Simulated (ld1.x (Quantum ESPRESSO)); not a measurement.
# Pseudopotential generation for osmium: PAW, PBE

Aim: build the potential from the settings below, then test how well it stands in for the atom: other configurations, scattering, ghost states and the plane-wave cutoff that it needs.

Method: ld1.x (Quantum ESPRESSO) 7.5, PBE, scalar-relativistic.

**1. The atom and the settings**

Typed settings, in words:

```json
{
  "element": "osmium (Os, Z = 76)",
  "type": "PAW",
  "frozen core": "[Kr] 4d10 4f14",
  "valence charge": "16",
  "reference configuration": "5s2 5p6 5d6 6s2 6p0",
  "partial waves": "5s (bound): rcut 1.50, rcutus 1.65 bohr; 6s (bound): rcut 1.50, rcutus 1.65 bohr; 5p (bound): rcut 1.55, rcutus 1.90 bohr; 6p (bound, empty): rcut 1.55, rcutus 1.90 bohr; 5d (bound): rcut 1.40, rcutus 1.95 bohr; 5d channel at 0.45 Ry: rcut 1.40, rcutus 1.95 bohr",
  "local potential": "all-electron potential smoothed inside 1.65 bohr (lloc = -1)",
  "core correction": "Bessel-smoothed model core inside 1.05 bohr",
  "augmentation charge": "BESSEL, radius 1.10 bohr"
}
```

The nodes and maxima of the atom's own shells, from an earlier all-electron run, set the scale for the radii.

All-electron outer shells of the reference configuration (PBE, scalar-relativistic, ld1.x):

```
shell  level (eV)  outermost node (bohr)  outermost maximum (bohr)
   4d     -272.86                   0.21                      0.44
   5s      -91.55                   0.51                      0.91
   4f      -51.98                      –                      0.40
   5p      -50.84                   0.55                      1.03
   5d       -6.25                   0.60                      1.36
   6s       -6.15                   1.20                      2.48
   6p       -1.27                   1.44                      3.56
```

**2. Generation**

Os.in reads:

```
 &input
   title='Os', zed=76., rel=1, dft='PBE', iswitch=3,
   config='[Xe] 4f14 5d6 6s2 6p0',
   nld=3, rlderiv=2.15, eminld=-9.0, emaxld=5.0, deld=0.04
 /
 &inputp
   pseudotype=3, lpaw=.true., tm=.true., lloc=-1, rcloc=1.65,
   nlcc=.true., new_core_ps=.true., rcore=1.05,
   which_augfun='BESSEL', rmatch_augfun=1.10,
   file_pseudopw='Os.UPF', file_wfcaegen='ae.wfc', file_wfcncgen='nc.wfc', file_beta='beta', file_chi='chi', file_wfcusgen='us.wfc'
 /
6
5S  1  0   2.00   0.00  1.50  1.65  0.0
6S  2  0   2.00   0.00  1.50  1.65  0.0
5P  2  1   6.00   0.00  1.55  1.90  0.0
6P  3  1   0.00   0.00  1.55  1.90  0.0
5D  3  2   6.00   0.00  1.40  1.95  0.0
5D  3  2   0.00   0.45  1.40  1.95  0.0
 &test
   configts(1)='5s2 5p6 5d6 6s2 6p0'
 /
```

Command:

```bash
ld1.x < Os.in > Os.out
```

The output, Os.out (without the banner and most projector matrices):

```text
     Program LD1 v.7.5
     --------------------------- All-electron run ----------------------------

     Os
     scalar relativistic calculation

     atomic number is 76.00
     dft =PBE   lsd =0 sic =0 latt =0  beta=0.20 tr2=1.0E-14
     Exchange-correlation= PBE
                           (   1   4   3   4   0   0   0)
     mesh =1275 r(mesh) =  98.91557 a.u. xmin = -7.00 dx = 0.01250
     1 Ry =  13.60569312 eV, c = 137.03599908

     n l     nl                  e(Ry)          e(Ha)          e(eV)
     1 0     1S 1( 2.00)     -5430.1462     -2715.0731    -73880.9027
     2 0     2S 1( 2.00)      -945.6987      -472.8494    -12866.8869
     2 1     2P 1( 6.00)      -823.3600      -411.6800    -11202.3830
     3 0     3S 1( 2.00)      -220.0785      -110.0393     -2994.3208
     3 1     3P 1( 6.00)      -184.1637       -92.0819     -2505.6750
     4 0     4S 1( 2.00)       -46.4449       -23.2225      -631.9155
     4 1     4P 1( 6.00)       -34.6678       -17.3339      -471.6795
     3 2     3D 1(10.00)      -144.0773       -72.0387     -1960.2717
     5 0     5S 1( 2.00)        -6.7289        -3.3645       -91.5514
     5 1     5P 1( 6.00)        -3.7366        -1.8683       -50.8392
     4 2     4D 1(10.00)       -20.0549       -10.0275      -272.8609
     4 3     4F 1(14.00)        -3.8204        -1.9102       -51.9789
     5 2     5D 1( 6.00)        -0.4597        -0.2299        -6.2549
     6 0     6S 1( 2.00)        -0.4518        -0.2259        -6.1465
     6 1     6P 1( 0.00)        -0.0933        -0.0466        -1.2693

     final scf error:  2.4E-15 reached in  25 iterations

     Etot =  -34507.716204 Ry,  -17253.858102 Ha, -469501.397054 eV

     Ekin =   38256.971299 Ry,   19128.485650 Ha,  520512.611316 eV
     Encl =  -85532.524044 Ry,  -42766.262022 Ha,-1163729.274172 eV
     Eh   =   13444.156886 Ry,    6722.078443 Ha,  182917.072883 eV
     Exc  =    -676.320346 Ry,    -338.160173 Ha,   -9201.807080 eV

     normalization and overlap integrals

     s(1S/1S) =  1.000000  <r> =   0.0177  <r2> =    0.0004  r(max) =   0.0110
     s(2S/2S) =  1.000000  <r> =   0.0749  <r2> =    0.0066  r(max) =   0.0636
     s(2P/2P) =  1.000000  <r> =   0.0673  <r2> =    0.0055  r(max) =   0.0520
     s(3S/3S) =  1.000000  <r> =   0.1939  <r2> =    0.0430  r(max) =   0.1794
     s(3P/3P) =  1.000000  <r> =   0.1945  <r2> =    0.0439  r(max) =   0.1772
     s(4S/4S) =  1.000000  <r> =   0.4318  <r2> =    0.2104  r(max) =   0.4042
     s(4P/4P) =  1.000000  <r> =   0.4594  <r2> =    0.2400  r(max) =   0.4250
     s(3D/3D) =  1.000000  <r> =   0.1762  <r2> =    0.0364  r(max) =   0.1450
     s(5S/5S) =  1.000000  <r> =   1.0059  <r2> =    1.1360  r(max) =   0.9110
     s(5P/5P) =  1.000000  <r> =   1.1696  <r2> =    1.5498  r(max) =   1.0323
     s(4D/4D) =  1.000000  <r> =   0.4890  <r2> =    0.2767  r(max) =   0.4357
     s(4F/4F) =  1.000000  <r> =   0.5565  <r2> =    0.3822  r(max) =   0.4042
     s(5D/5D) =  1.000000  <r> =   1.8168  <r2> =    3.9997  r(max) =   1.3590
     s(6S/6S) =  1.000000  <r> =   2.9803  <r2> =   10.1824  r(max) =   2.4763
     s(6P/6P) =  1.000000  <r> =   4.6965  <r2> =   26.2011  r(max) =   3.5582

     ------------------------ End of All-electron run ------------------------

     --------------------- Generating PAW atomic setup --------------------

      Generating local potential from pseudized AE potential:
      Matching radius rcloc =   1.6500

      Local pseudo, rcloc= 1.639 Estimated cut-off energy=     9.42 Ry

      Computing core charge for nlcc:

       r > 1.06 : true rho core
      Core charge pseudized with two Bessel functions
      Integrated core pseudo-charge :  12.90
      Wfc-us  5S rcutus= 1.639  Estimated cut-off energy=    20.75 Ry
      Wfc-us  6S rcutus= 1.639  Estimated cut-off energy=    41.76 Ry
      Wfc-us  5P rcutus= 1.905  Estimated cut-off energy=    23.79 Ry
      Wfc-us  6P rcutus= 1.905  Estimated cut-off energy=    44.06 Ry
      Wfc-us  5D rcutus= 1.953  Estimated cut-off energy=    30.23 Ry
      Wfc-us  5D rcutus= 1.953  Estimated cut-off energy=    34.75 Ry

     Required augmentation: BESSEL   radius:    1.100000
     Suggested rho cutoff for augmentation:  80.20 Ry

     Estimated PAW energy = -832.637034 Ryd

     The PAW screened D coefficients
    10.17007     5.34101     0.00000     0.00000     0.00000     0.00000
     5.34101     2.40472     0.00000     0.00000     0.00000     0.00000
     0.00000     0.00000     0.15345     1.10492     0.00000     0.00000
     0.00000     0.00000     1.10492     0.41483     0.00000     0.00000
     0.00000     0.00000     0.00000     0.00000     0.03274     0.04617
     0.00000     0.00000     0.00000     0.00000     0.04617     0.05362

     The PAW descreened D coefficients (US)
    -0.16811    -0.85201     0.00000     0.00000     0.00000     0.00000
    -0.85201    -0.96911     0.00000     0.00000     0.00000     0.00000
     0.00000     0.00000     2.83875    -1.27592     0.00000     0.00000
     0.00000     0.00000    -1.27592    -1.36436     0.00000     0.00000
     0.00000     0.00000     0.00000     0.00000     1.31456     1.02407
     0.00000     0.00000     0.00000     0.00000     1.02407     0.79116

     ------------------- End of pseudopotential generation -------------------

     [... the all-electron block is printed once more ...]


     Computing logarithmic derivative in   2.14478
     Computing logarithmic derivative in   2.14478
     Computing the partial wave expansion
     R is outside the sphere for l=    0 j= 0.00
     R is outside the sphere for l=    0 j= 0.00
     R is outside the sphere for l=    1 j= 0.00
     R is outside the sphere for l=    1 j= 0.00
     R is outside the sphere for l=    2 j= 0.00
     R is outside the sphere for l=    2 j= 0.00

     ---------------------- Testing the pseudopotential ----------------------

     Os
     scalar relativistic calculation

     atomic number is 76.00   valence charge is 16.00
     dft = SLA  PW   PBX  PBC   lsd =0 sic =0 latt =0  beta=0.20 tr2=1.0E-14
     mesh =1275 r(mesh) =  98.91557 xmin = -7.00 dx = 0.01250

     n l     nl             e AE (Ry)        e PS (Ry)    De AE-PS (Ry)
     1 0     5S   1( 2.00)       -6.72891       -6.72881       -0.00010
     2 1     5P   1( 6.00)       -3.73661       -3.73654       -0.00008
     3 2     5D   1( 6.00)       -0.45972       -0.45969       -0.00003
     2 0     6S   1( 2.00)       -0.45176       -0.45175       -0.00001
     3 1     6P   1( 0.00)       -0.09329       -0.09329       -0.00000

     eps = 2.4E-15  iter =  9

     Etot =  -34507.716204 Ry,  -17253.858102 Ha, -469501.397054 eV
     Etotps =  -832.637024 Ry,    -416.318512 Ha,  -11328.603834 eV

     Ekin =     326.938961 Ry,     163.469480 Ha,    4448.231167 eV
     Encl =    -632.321258 Ry,    -316.160629 Ha,   -8603.168993 eV
     Ehrt =     149.066090 Ry,      74.533045 Ha,    2028.147478 eV
     Ecxc =    -676.320817 Ry,    -338.160408 Ha,   -9201.813486 eV
     (Ecc =     -32.893527 Ry,     -16.446763 Ha,    -447.539228 eV)

     ---------------------- End of pseudopotential test ----------------------
```

Run time: 1.9 s. Hardware: 1 thread of Neoverse-V2, shared host. This counts the later configuration tests of the new file too.

Partial waves on a coarse radial grid (AE all-electron, PS pseudo):

| r (bohr) | 6p AE | 6p PS |
| --- | --- | --- |
| 0.098 | 0.0429 | 0.0177 |
| 0.195 | 0.0364 | 0.0675 |
| 0.292 | -0.0889 | 0.1413 |
| 0.390 | -0.1114 | 0.2287 |
| 0.488 | -0.0450 | 0.3153 |
| 0.585 | 0.0459 | 0.3873 |
| 0.682 | 0.1236 | 0.4355 |
| 0.780 | 0.1739 | 0.4534 |
| 0.878 | 0.1947 | 0.4390 |
| 0.975 | 0.1904 | 0.3957 |
| 1.072 | 0.1673 | 0.3303 |
| 1.170 | 0.1307 | 0.2503 |
| 1.268 | 0.0858 | 0.1653 |
| 1.365 | 0.0370 | 0.0838 |
| 1.463 | -0.0139 | 0.0091 |
| 1.560 | -0.0639 | -0.0551 |
| 1.658 | -0.1127 | -0.1105 |
| 1.755 | -0.1583 | -0.1581 |
| 1.852 | -0.2009 | -0.2009 |
| 1.950 | -0.2406 | -0.2406 |
| 2.047 | -0.2765 | -0.2765 |
| 2.145 | -0.3093 | -0.3093 |
| 2.242 | -0.3384 | -0.3384 |
| 2.340 | -0.3646 | -0.3646 |
| 2.438 | -0.3878 | -0.3878 |
| 2.535 | -0.4079 | -0.4079 |

**3. Transferability test**

Os.test.in reads:

```
 &input
   title='Os', zed=76., rel=1, dft='PBE', iswitch=2,
   config='[Xe] 4f14 5d6 6s2 6p0'
 /
 &test
   file_pseudo='Os.UPF', nconf=8,
   configts(1)='5s2 5p6 5d6 6s2 6p0',
   configts(2)='5s2 5p6 5d6 6s1 6p0',
   configts(3)='5s2 5p6 5d6 6s0 6p0',
   configts(4)='5s2 5p6 5d5 6s0 6p0',
   configts(5)='5s2 5p6 5d6.5 6s1.5 6p0',
   configts(6)='5s2 5p6 5d4 6s0 6p0',
   configts(7)='5s2 5p6 5d7 6s0 6p0',
   configts(8)='5s2 5p6 5d6 6s1.5 6p0'
 /
```

Command:

```bash
ld1.x < Os.test.in > Os.test.out
```

Os.test.out, the pseudopotential blocks:

```text
     ---------------------- Testing the pseudopotential ----------------------

     Os
     scalar relativistic calculation

     atomic number is 76.00   valence charge is 16.00
     dft =SLA  PW   PBX  PBC   lsd =0 sic =0 latt =0  beta=0.20 tr2=1.0E-14
     mesh =1275 r(mesh) =  98.91557 xmin = -7.00 dx = 0.01250

     n l     nl             e AE (Ry)        e PS (Ry)    De AE-PS (Ry)
     1 0     5S   1( 2.00)       -6.72891       -6.72881       -0.00010
     2 1     5P   1( 6.00)       -3.73661       -3.73654       -0.00008
     3 2     5D   1( 6.00)       -0.45972       -0.45969       -0.00003
     2 0     6S   1( 2.00)       -0.45176       -0.45175       -0.00001
     3 1     6P   1( 0.00)       -0.09329       -0.09329       -0.00000

     eps = 2.2E-15  iter =  9

     Etot =  -34507.716204 Ry,  -17253.858102 Ha, -469501.397053 eV
     Etotps =  -832.637024 Ry,    -416.318512 Ha,  -11328.603835 eV

     Ekin =     326.938961 Ry,     163.469481 Ha,    4448.231176 eV
     Encl =    -632.321259 Ry,    -316.160629 Ha,   -8603.169004 eV
     Ehrt =     149.066090 Ry,      74.533045 Ha,    2028.147479 eV
     Ecxc =    -676.320817 Ry,    -338.160408 Ha,   -9201.813486 eV
     (Ecc =     -32.893527 Ry,     -16.446763 Ha,    -447.539228 eV)

     ---------------------- End of pseudopotential test ----------------------

     ---------------------- Testing the pseudopotential ----------------------

     Os
     [...]
     n l     nl             e AE (Ry)        e PS (Ry)    De AE-PS (Ry)
     1 0     5S   1( 2.00)       -7.32049       -7.32003       -0.00046
     2 1     5P   1( 6.00)       -4.33036       -4.33000       -0.00036
     3 2     5D   1( 6.00)       -1.03916       -1.03907       -0.00008
     2 0     6S   1( 1.00)       -0.96585       -0.96585        0.00000
     3 1     6P   1( 0.00)       -0.52175       -0.52182        0.00007

     eps = 6.9E-15  iter =  9

     Etot =  -34507.012330 Ry,  -17253.506165 Ha, -469491.820349 eV
     Etotps =  -831.932898 Ry,    -415.966449 Ha,  -11319.023708 eV
     dEtot_ae =       0.703875 Ry
     dEtot_ps =       0.704126 Ry,   Delta E=      -0.000252 Ry

     [...]
     ---------------------- End of pseudopotential test ----------------------

     ---------------------- Testing the pseudopotential ----------------------

     Os
     [...]
     n l     nl             e AE (Ry)        e PS (Ry)    De AE-PS (Ry)
     1 0     5S   1( 2.00)       -7.98976       -7.98904       -0.00072
     2 1     5P   1( 6.00)       -5.00008       -4.99951       -0.00057
     3 2     5D   1( 6.00)       -1.68483       -1.68468       -0.00015
     2 0     6S   1( 0.00)       -1.52855       -1.52854       -0.00001
     3 1     6P   1( 0.00)       -1.01023       -1.01044        0.00021

     eps = 3.4E-15  iter = 17

     Etot =  -34505.769134 Ry,  -17252.884567 Ha, -469474.905810 eV
     Etotps =  -830.689284 Ry,    -415.344642 Ha,  -11302.103479 eV
     dEtot_ae =       1.947070 Ry
     dEtot_ps =       1.947740 Ry,   Delta E=      -0.000670 Ry

     [...]
     ---------------------- End of pseudopotential test ----------------------

     ---------------------- Testing the pseudopotential ----------------------

     Os
     [...]
     n l     nl             e AE (Ry)        e PS (Ry)    De AE-PS (Ry)
     1 0     5S   1( 2.00)       -8.98368       -8.98529        0.00160
     2 1     5P   1( 6.00)       -5.97399       -5.97529        0.00131
     3 2     5D   1( 5.00)       -2.57129       -2.57188        0.00058
     2 0     6S   1( 0.00)       -2.23706       -2.23712        0.00005
     3 1     6P   1( 0.00)       -1.62213       -1.62261        0.00048

     eps = 1.6E-15  iter = 15

     Etot =  -34503.648948 Ry,  -17251.824474 Ha, -469446.059215 eV
     Etotps =  -828.568600 Ry,    -414.284300 Ha,  -11273.250097 eV
     dEtot_ae =       4.067256 Ry
     dEtot_ps =       4.068425 Ry,   Delta E=      -0.001169 Ry

     [...]
     ---------------------- End of pseudopotential test ----------------------

     ---------------------- Testing the pseudopotential ----------------------

     Os
     [...]
     n l     nl             e AE (Ry)        e PS (Ry)    De AE-PS (Ry)
     1 0     5S   1( 2.00)       -6.63896       -6.63833       -0.00062
     2 1     5P   1( 6.00)       -3.65269       -3.65223       -0.00047
     3 2     5D   1( 6.50)       -0.40058       -0.40049       -0.00009
     2 0     6S   1( 1.50)       -0.42465       -0.42468        0.00003
     3 1     6P   1( 0.00)       -0.08252       -0.08256        0.00004

     eps = 1.0E-15  iter = 11

     Etot =  -34507.712221 Ry,  -17253.856110 Ha, -469501.342849 eV
     Etotps =  -832.632852 Ry,    -416.316426 Ha,  -11328.547075 eV
     dEtot_ae =       0.003984 Ry
     dEtot_ps =       0.004172 Ry,   Delta E=      -0.000188 Ry

     [...]
     ---------------------- End of pseudopotential test ----------------------

     ---------------------- Testing the pseudopotential ----------------------

     Os
     [...]
     n l     nl             e AE (Ry)        e PS (Ry)    De AE-PS (Ry)
     1 0     5S   1( 2.00)      -10.07373      -10.07956        0.00583  !
     2 1     5P   1( 6.00)       -7.03728       -7.04215        0.00487
     3 2     5D   1( 4.00)       -3.53974       -3.54210        0.00236
     2 0     6S   1( 0.00)       -3.00644       -3.00697        0.00053
     3 1     6P   1( 0.00)       -2.29967       -2.30098        0.00131

     eps = 2.2E-15  iter = 18

     Etot =  -34500.600339 Ry,  -17250.300170 Ha, -469404.580772 eV
     Etotps =  -825.517940 Ry,    -412.758970 Ha,  -11231.743759 eV
     dEtot_ae =       7.115865 Ry
     dEtot_ps =       7.119084 Ry,   Delta E=      -0.003219 Ry

     [...]
     ---------------------- End of pseudopotential test ----------------------

     ---------------------- Testing the pseudopotential ----------------------

     Os
     [...]
     n l     nl             e AE (Ry)        e PS (Ry)    De AE-PS (Ry)
     1 0     5S   1( 2.00)       -7.11724       -7.11572       -0.00152
     2 1     5P   1( 6.00)       -4.14019       -4.13904       -0.00116
     3 2     5D   1( 7.00)       -0.89997       -0.89977       -0.00019
     2 0     6S   1( 0.00)       -0.89341       -0.89352        0.00011
     3 1     6P   1( 0.00)       -0.47819       -0.47837        0.00019

     eps = 7.6E-15  iter = 13

     Etot =  -34507.051868 Ry,  -17253.525934 Ha, -469492.358302 eV
     Etotps =  -831.971906 Ry,    -415.985953 Ha,  -11319.554436 eV
     dEtot_ae =       0.664336 Ry
     dEtot_ps =       0.665119 Ry,   Delta E=      -0.000783 Ry

     [...]
     ---------------------- End of pseudopotential test ----------------------

     ---------------------- Testing the pseudopotential ----------------------

     Os
     [...]
     n l     nl             e AE (Ry)        e PS (Ry)    De AE-PS (Ry)
     1 0     5S   1( 2.00)       -7.01393       -7.01364       -0.00029
     2 1     5P   1( 6.00)       -4.02287       -4.02265       -0.00022
     3 2     5D   1( 6.00)       -0.74007       -0.74001       -0.00006
     2 0     6S   1( 1.50)       -0.70182       -0.70182       -0.00000
     3 1     6P   1( 0.00)       -0.29791       -0.29794        0.00003

     eps = 4.0E-15  iter =  9

     Etot =  -34507.428566 Ry,  -17253.714283 Ha, -469497.483529 eV
     Etotps =  -832.349276 Ry,    -416.174638 Ha,  -11324.688816 eV
     dEtot_ae =       0.287639 Ry
     dEtot_ps =       0.287749 Ry,   Delta E=      -0.000110 Ry

     [...]
     ---------------------- End of pseudopotential test ----------------------
```

Energies count from the reference configuration 5s2 5p6 5d6 6s2 6p0; the error is all-electron less pseudo.

```tsv
valence configuration	charge	ΔE all-electron (eV)	error AE − PS (meV)
5s2 5p6 5d6 6s1 6p0	+1	9.577	-3.4
5s2 5p6 5d6 6s0 6p0	+2	26.491	-9.1
5s2 5p6 5d5 6s0 6p0	+3	55.338	-16
5s2 5p6 5d6.5 6s1.5 6p0	0	0.054	-2.6
5s2 5p6 5d4 6s0 6p0	+4	96.816	-44
5s2 5p6 5d7 6s0 6p0	+1	9.039	-11
5s2 5p6 5d6 6s1.5 6p0	+0.5	3.914	-1.5
```

**4. Does it scatter like the atom?**

Taken from the files of the generation run. The phase is arctan(r·u′/u) with u = r·R, unwrapped, with energies in Ry. A pole is an energy at which the radial function vanishes at the test radius. The pseudo phase is shifted by a multiple of π to meet the all-electron one at the reference energy. Levels narrower than the energy grid can be missing from the poles. Left out: p, where the overlap operator is not positive , so their phases aren't trusted. The last column is the largest difference on the grid between −1 and +1 Ry.

| channel | radius (bohr) | reference (Ry) | poles AE | poles PS | window around the reference with phases within 0.05 rad (Ry) | largest difference near zero (rad) |
| --- | --- | --- | --- | --- | --- | --- |
| s | 2.15 | -0.45 | -6.63, 4.88 | -6.63, 4.95 | the whole range | 0.001 |
| d | 2.15 | -0.46 | 0.75 | 0.75 | below 4.4 | 0.000 |

Phases (rad) along the scan:

| E (Ry) | s AE | s PS | d AE | d PS |
| --- | --- | --- | --- | --- |
| -9.00 | 1.387 | 1.388 | 1.411 | 1.411 |
| -8.52 | 1.377 | 1.377 | 1.406 | 1.406 |
| -8.04 | 1.362 | 1.363 | 1.401 | 1.401 |
| -7.56 | 1.335 | 1.335 | 1.395 | 1.395 |
| -7.08 | 1.232 | 1.232 | 1.389 | 1.389 |
| -6.60 | -1.597 | -1.597 | 1.381 | 1.381 |
| -6.12 | -1.724 | -1.724 | 1.373 | 1.373 |
| -5.64 | -1.757 | -1.757 | 1.364 | 1.363 |
| -5.16 | -1.778 | -1.778 | 1.352 | 1.352 |
| -4.68 | -1.798 | -1.798 | 1.339 | 1.339 |
| -4.20 | -1.819 | -1.819 | 1.323 | 1.322 |
| -3.72 | -1.842 | -1.842 | 1.302 | 1.302 |
| -3.24 | -1.870 | -1.870 | 1.275 | 1.274 |
| -2.76 | -1.906 | -1.906 | 1.236 | 1.236 |
| -2.28 | -1.953 | -1.953 | 1.178 | 1.177 |
| -1.80 | -2.019 | -2.019 | 1.074 | 1.074 |
| -1.32 | -2.119 | -2.119 | 0.837 | 0.837 |
| -0.84 | -2.285 | -2.285 | 0.062 | 0.062 |
| -0.36 | -2.590 | -2.590 | -1.037 | -1.037 |
| 0.12 | -3.138 | -3.138 | -1.399 | -1.399 |
| 0.60 | -3.755 | -3.754 | -1.542 | -1.542 |
| 1.08 | -4.137 | -4.136 | -1.623 | -1.623 |
| 1.56 | -4.341 | -4.340 | -1.683 | -1.683 |
| 2.04 | -4.460 | -4.459 | -1.734 | -1.735 |
| 2.52 | -4.537 | -4.535 | -1.787 | -1.788 |
| 3.00 | -4.591 | -4.589 | -1.848 | -1.851 |
| 3.48 | -4.631 | -4.630 | -1.927 | -1.934 |
| 3.96 | -4.664 | -4.662 | -2.044 | -2.063 |
| 4.44 | -4.691 | -4.688 | -2.244 | -2.297 |
| 4.92 | -4.714 | -4.711 | -2.632 | -2.789 |

**5. Cutoff and ghost test in a Bessel basis**

A separate test, outside the generator: the pseudo-atom's Hamiltonian at the reference potential is diagonalised in spherical Bessel functions j_l(qr) that vanish at 20 bohr, with q² up to the cutoff.

No cutoffs are read. The overlap operator is not positive in p (lowest eigenvalue -0.141), so the test is not defined there. The ghost test is not conclusive.

**6. What came out**

| quantity | value |
| --- | --- |
| cutoffs | not determined |
| bound ghosts | not determined |
| largest test error (AE − PS) | -44 meV, for 5s2 5p6 5d4 6s0 6p0 |
| largest phase difference near zero energy, channels read | 0.001 rad |
| lowest eigenvalue of the overlap (Bessel basis) | -0.141 (p) |

The overlap operator is not positive definite in p, so a plane-wave run would break down once the basis is large enough. By total energies transferability is fair: the largest error is 44 meV on 96.8 eV, for 5s2 5p6 5d4 6s0 6p0. That test lies far up in energy; among those under 40 eV, nearer to bonding, the largest error is 11 meV. No cutoffs are read. Ghosts could not be judged. Near zero energy the phases of the channels with partial waves that could be evaluated agree within 0.001 rad. All of this concerns the isolated atom, not yet a solid.
